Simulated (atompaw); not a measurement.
# A PAW (atompaw) potential for Zn, from input to tests

Do these settings give a usable potential? It is generated, then checked for scattering, ghosts and hardness.

Program: atompaw 4.2.0.5. Reference atom: PBE, scalar-relativistic, spherical and spin-unpolarised. All values are calculated.

## (1) Starting point

Typed settings, in words:

- element: zinc (Zn, Z = 30)
- type: PAW
- frozen core: [Ar]
- valence charge: 12
- reference configuration: 3d10 4s2 4p0
- partial waves: 4s (bound): rc 2.65 bohr; 4s channel at -0.05 Ry: rc 2.80 bohr; 4p (bound, empty): rc 2.80 bohr; 4p channel at 3.55 Ry: rc 2.12 bohr; 3d (bound): rc 1.40 bohr; 3d channel at 2.2 Ry: rc 1.40 bohr
- local potential: troulliermartins scheme with l = 3 at 0 Ry, radius 2.40 bohr
- core correction: smooth core density matched at 1.60 bohr
- augmentation charge: sinc compensation charge, radius 2.75 bohr; PAW radius 2.80 bohr; waves and projectors: custom polynom vanderbiltortho

The outer shells as boxes (Hund's rule for the drawing; the calculation is spin-unpolarised):

```
[Ar] core
3d [↑↓][↑↓][↑↓][↑↓][↑↓]
4s [↑↓]
4p [  ][  ][  ]
```

An earlier all-electron run gives the scale for the radii.

All-electron outer shells of the reference configuration (PBE, scalar-relativistic, ld1.x):

```csv
shell,level (eV),outermost node (bohr),outermost maximum (bohr)
3s,-129.23,0.28,0.59
3p,-83.40,0.25,0.59
3d,-10.14,–,0.57
4s,-5.98,0.85,2.09
4p,-1.12,0.92,3.08
```

## (2) Generating the potential

Contents of Zn.input:

```
Zn 30
GGA-PBE scalarrelativistic loggrid 1500 logderivrange -3 5 201
4 4 3 0 0 0
4 1 0
0 0 0
c
c
c
v
c
c
v
v
2
2.80 2.75 2.40 1.60
y
-0.05
n
y
3.55
n
y
2.2
n
custom polynom vanderbiltortho sinc
3 0 troulliermartins
2.65
2.80
2.80
2.12
1.40
1.40
PWSCFOUT
UPFDX 0.0125d0 UPFXMIN -7.d0 UPFZMESH 30.d0
END
```

Started as:

```
$ atompaw < Zn.input > Zn.log
```

What the program wrote to the file Zn (summary file):

```text
 Completed calculations for Zn (AE)

 Exchange-correlation type: GGA, Perdew-Burke-Ernzerhof

 Radial integration grid is logarithmic 
 r0 =   2.7940573E-04 h =   8.3821719E-03   n =      1500 rmax =   8.0000000E+01

 Scalar relativistic calculation

 AEatom converged in  35 iterations
   nz     =  30.00
   delta  =       9.608577959265E-17

 All Electron Orbital energies:         
  n  l      occupancy      energy
  1  0      2.0000000E+00 -7.0012894E+02
  2  0      2.0000000E+00 -8.5135850E+01
  3  0      2.0000000E+00 -9.4984032E+00
  4  0      2.0000000E+00 -4.3943888E-01
  2  1      6.0000000E+00 -7.3794732E+01
  3  1      6.0000000E+00 -6.1299703E+00
  4  1      0.0000000E+00 -8.1992200E-02
  3  2      1.0000000E+01 -7.4530839E-01

 Total energy
   Total                    :    -3592.03754354119701

 ---
 Completed calculations for Zn (SC)

 Exchange-correlation type: GGA, Perdew-Burke-Ernzerhof

 Radial integration grid is logarithmic 
 r0 =   2.7940573E-04 h =   8.3821719E-03   n =      1500 rmax =   8.0000000E+01

 Scalar relativistic calculation

 SCatom converged in   2 iterations
   nz     =  30.00
   delta  =       4.983138604742E-17

 Valence Electron Orbital energies:         
  n  l      occupancy      energy
   4  0      2.0000000E+00 -4.3943888E-01
   4  1      0.0000000E+00 -8.1992199E-02
   3  2      1.0000000E+01 -7.4530839E-01

 Total energy
   Total                    :    -3592.03754355156752
   Valence                  :     -243.75144039798184

 PAW parameters: 
       lmax =            2
         rc =    2.8219962404397023     
        irc =         1101
   rc_shape =    2.7519107375815341     
    rc_vloc =    2.4064825555216163     
    rc_core =    1.6092438276243568     
   Vloc: Norm-conserving Troullier-Martins with l= 3;e=   0.0000E+00
   Projector type: polynomial pseudization + Vanderbilt ortho.
   Sinc^2 compensation charge shape zeroed at   2.7519E+00

 Number of basis functions     6
 No.   n  nodes  l      Energy         Cp coeff         Occ
  1    4    3    0   -0.4394389E+00 -0.6702286E+03  0.2000000E+01
  2  999    4    0   -0.5000000E-01 -0.5441884E+02  0.0000000E+00
  3    4    2    1   -0.8199220E-01  0.6767012E+02  0.0000000E+00
  4  999    3    1    0.3550000E+01  0.2818948E+01  0.0000000E+00
  5    3    0    2   -0.7453084E+00  0.1609570E+01  0.1000000E+02
  6  999    1    2    0.2200000E+01  0.6769570E+01  0.0000000E+00

 Eigenvalues of overlap operator (in the basis of projectors):
    1        7.65211161E-02
    2        7.52276045E-01
    3        2.08808837E+00
    4        2.35917054E+01
    5        6.10455003E+01
    6        9.45059856E+02

 Orbital leakage outside PAW augmentation regions
   orb  is_core?  %out_of_sphere
   1 0    T           0.00
   2 0    T           0.00
   3 0    T           0.00
   4 0    F          37.10
   2 1    T          -0.00
   3 1    T           0.00
   4 1    F          75.14
   3 2    F           1.03

 Summary of PAW energies
   Total valence energy     :   -243.75144044924423
   Smooth energy            :     20.12073323437262
   One center               :   -263.87217368361684
   Smooth kinetic           :     39.29784491539995
   Vloc energy              :    -11.36573317109642
   Smooth exch-corr         :     -8.17200200216181
   One-center xc            :   -134.85052594274543
```

It took 4.8 s on 1 thread of Intel Xeon Platinum 8375C at 2.90GHz, shared host.

Partial waves on a coarse radial grid (AE all-electron, PS pseudo):

| r (bohr) | 4s AE | 4s PS | 3d AE | 3d PS |
| --- | --- | --- | --- | --- |
| 0.108 | 0.1241 | 0.0545 | 0.1442 | 0.0039 |
| 0.215 | 0.1070 | 0.1082 | 0.4951 | 0.0290 |
| 0.323 | -0.1067 | 0.1617 | 0.7989 | 0.0909 |
| 0.431 | -0.2495 | 0.2142 | 0.9729 | 0.1929 |
| 0.538 | -0.2739 | 0.2649 | 1.0337 | 0.3241 |
| 0.646 | -0.2124 | 0.3143 | 1.0210 | 0.4668 |
| 0.754 | -0.1052 | 0.3617 | 0.9676 | 0.5942 |
| 0.862 | 0.0183 | 0.4068 | 0.8957 | 0.6834 |
| 0.969 | 0.1395 | 0.4487 | 0.8186 | 0.7212 |
| 1.077 | 0.2516 | 0.4879 | 0.7417 | 0.7099 |
| 1.185 | 0.3493 | 0.5238 | 0.6690 | 0.6632 |
| 1.292 | 0.4307 | 0.5557 | 0.6026 | 0.6023 |
| 1.400 | 0.4979 | 0.5839 | 0.5416 | 0.5416 |
| 1.508 | 0.5511 | 0.6080 | 0.4866 | 0.4866 |
| 1.615 | 0.5914 | 0.6276 | 0.4377 | 0.4377 |
| 1.723 | 0.6213 | 0.6429 | 0.3935 | 0.3935 |
| 1.831 | 0.6416 | 0.6537 | 0.3540 | 0.3540 |
| 1.938 | 0.6537 | 0.6600 | 0.3189 | 0.3189 |
| 2.046 | 0.6591 | 0.6620 | 0.2873 | 0.2873 |
| 2.154 | 0.6587 | 0.6598 | 0.2590 | 0.2590 |
| 2.262 | 0.6535 | 0.6538 | 0.2336 | 0.2336 |
| 2.369 | 0.6443 | 0.6444 | 0.2110 | 0.2110 |
| 2.477 | 0.6319 | 0.6319 | 0.1906 | 0.1906 |
| 2.585 | 0.6168 | 0.6168 | 0.1721 | 0.1721 |
| 2.692 | 0.5998 | 0.5998 | 0.1557 | 0.1557 |
| 2.800 | 0.5810 | 0.5810 | 0.1408 | 0.1408 |

## (3) Does it scatter like the atom?

Taken from the files of the generation run. The phase is arctan(r·u′/u) with u = r·R, unwrapped, with energies in Ry. A pole is an energy at which the radial function vanishes at the test radius. The pseudo phase is shifted by a multiple of π to meet the all-electron one at the reference energy. Levels narrower than the energy grid can be missing from the poles. The last column is the largest difference on the grid between −1 and +1 Ry.

| channel | radius (bohr) | reference (Ry) | poles AE | poles PS | window around the reference with phases within 0.05 rad (Ry) | largest difference near zero (rad) |
| --- | --- | --- | --- | --- | --- | --- |
| s | 2.82 | -0.44 | 0.52 | 0.52, 1.52 | below 1.3 | 0.003 |
| p | 2.82 | -0.08 | 1.47 | 1.47 | the whole range | 0.000 |
| d | 2.82 | -0.75 | -0.70, 3.22 | -0.70, 3.22 | the whole range | 0.002 |

Phases (rad) along the scan:

| E (Ry) | s AE | s PS | d AE | d PS |
| --- | --- | --- | --- | --- |
| -3.00 | 1.335 | 1.335 | 1.374 | 1.374 |
| -2.52 | 1.304 | 1.304 | 1.358 | 1.358 |
| -2.04 | 1.256 | 1.255 | 1.336 | 1.336 |
| -1.56 | 1.166 | 1.166 | 1.303 | 1.303 |
| -1.08 | 0.938 | 0.938 | 1.231 | 1.231 |
| -0.60 | -0.136 | -0.136 | -1.770 | -1.769 |
| -0.12 | -1.277 | -1.277 | -1.933 | -1.932 |
| 0.36 | -1.527 | -1.527 | -2.093 | -2.092 |
| 0.84 | -1.638 | -1.641 | -2.485 | -2.482 |
| 1.32 | -1.721 | -1.770 | -3.572 | -3.569 |
| 1.80 | -1.812 | -4.883 | -4.294 | -4.294 |
| 2.28 | -1.954 | -4.993 | -4.531 | -4.531 |
| 2.76 | -2.287 | -5.153 | -4.643 | -4.643 |
| 3.24 | -3.303 | -5.512 | -4.715 | -4.715 |
| 3.72 | -4.156 | -6.431 | -4.774 | -4.772 |
| 4.20 | -4.423 | -7.210 | -4.833 | -4.829 |
| 4.68 | -4.538 | -7.493 | -4.911 | -4.900 |

## (4) Cutoff and ghost test in a Bessel basis

A separate test, outside the generator: the pseudo-atom's Hamiltonian at the reference potential is diagonalised in spherical Bessel functions j_l(qr) that vanish at 20 bohr, with q² up to the cutoff.

All-electron valence levels (Ry): 4s -0.4394, 4p -0.0820, 3d -0.7453. The lowest levels of each channel (Ry) by cutoff; the last column sums, over occupied levels, occupation times the distance from the level at 400 Ry. A positive value at high cutoff is not a bound level.

| cutoff (Ry) | s #1 | p #1 | d #1 | f #1 | Σ f·Δε (mRy) |
| --- | --- | --- | --- | --- | --- |
| 8 | -0.4394 | -0.0820 | 0.0655 | 0.1142 | 8108.2 |
| 18 | -0.4394 | -0.0820 | 0.0598 | 0.1142 | 8050.7 |
| 40 | -0.4394 | -0.0820 | -0.7318 | 0.1142 | 135.6 |
| 60 | -0.4394 | -0.0820 | -0.7427 | 0.1142 | 26.2 |
| 80 | -0.4394 | -0.0820 | -0.7446 | 0.1142 | 6.9 |
| 110 | -0.4394 | -0.0820 | -0.7451 | 0.1142 | 1.7 |
| 140 | -0.4394 | -0.0820 | -0.7453 | 0.1142 | 0.3 |
| 180 | -0.4394 | -0.0820 | -0.7453 | 0.1142 | 0.2 |
| 400 | -0.4394 | -0.0820 | -0.7453 | 0.1142 | 0.0 |

The sum stays within 10 mRy from 80 Ry and within 1 mRy from 140 Ry. The sum leaves out empty levels, which can need more. Ghost test: no level below the all-electron spectrum of its channel (s, p, d, f tested).

## (5) Outcome

| quantity | value |
| --- | --- |
| cutoffs for 10 and 1 mRy, occupied levels | 80 Ry and 140 Ry |
| bound ghosts | none found |
| largest phase difference near zero energy, channels read | 0.003 rad |
| lowest eigenvalue of the overlap (Bessel basis) | 0.242 (s) |
| share of valence orbitals outside the PAW sphere | 4s 37 %, 4p 75 %, 3d 1 % |
| UPF file | written |

The potential is hard: the looser tolerance needs 80 Ry. The slowest occupied level is 3d: taken alone it needs 80 Ry to come within 1 mRy, against 6 Ry or less for 4s. No bound ghost shows below the valence levels. Near zero energy the phases of the channels with partial waves agree within 0.003 rad. The pseudo curves have a pole with no partner nearby in the atom's: s at 1.52 Ry. At positive energy that is a spurious or a displaced resonance. All of this concerns the isolated atom, not yet a solid.
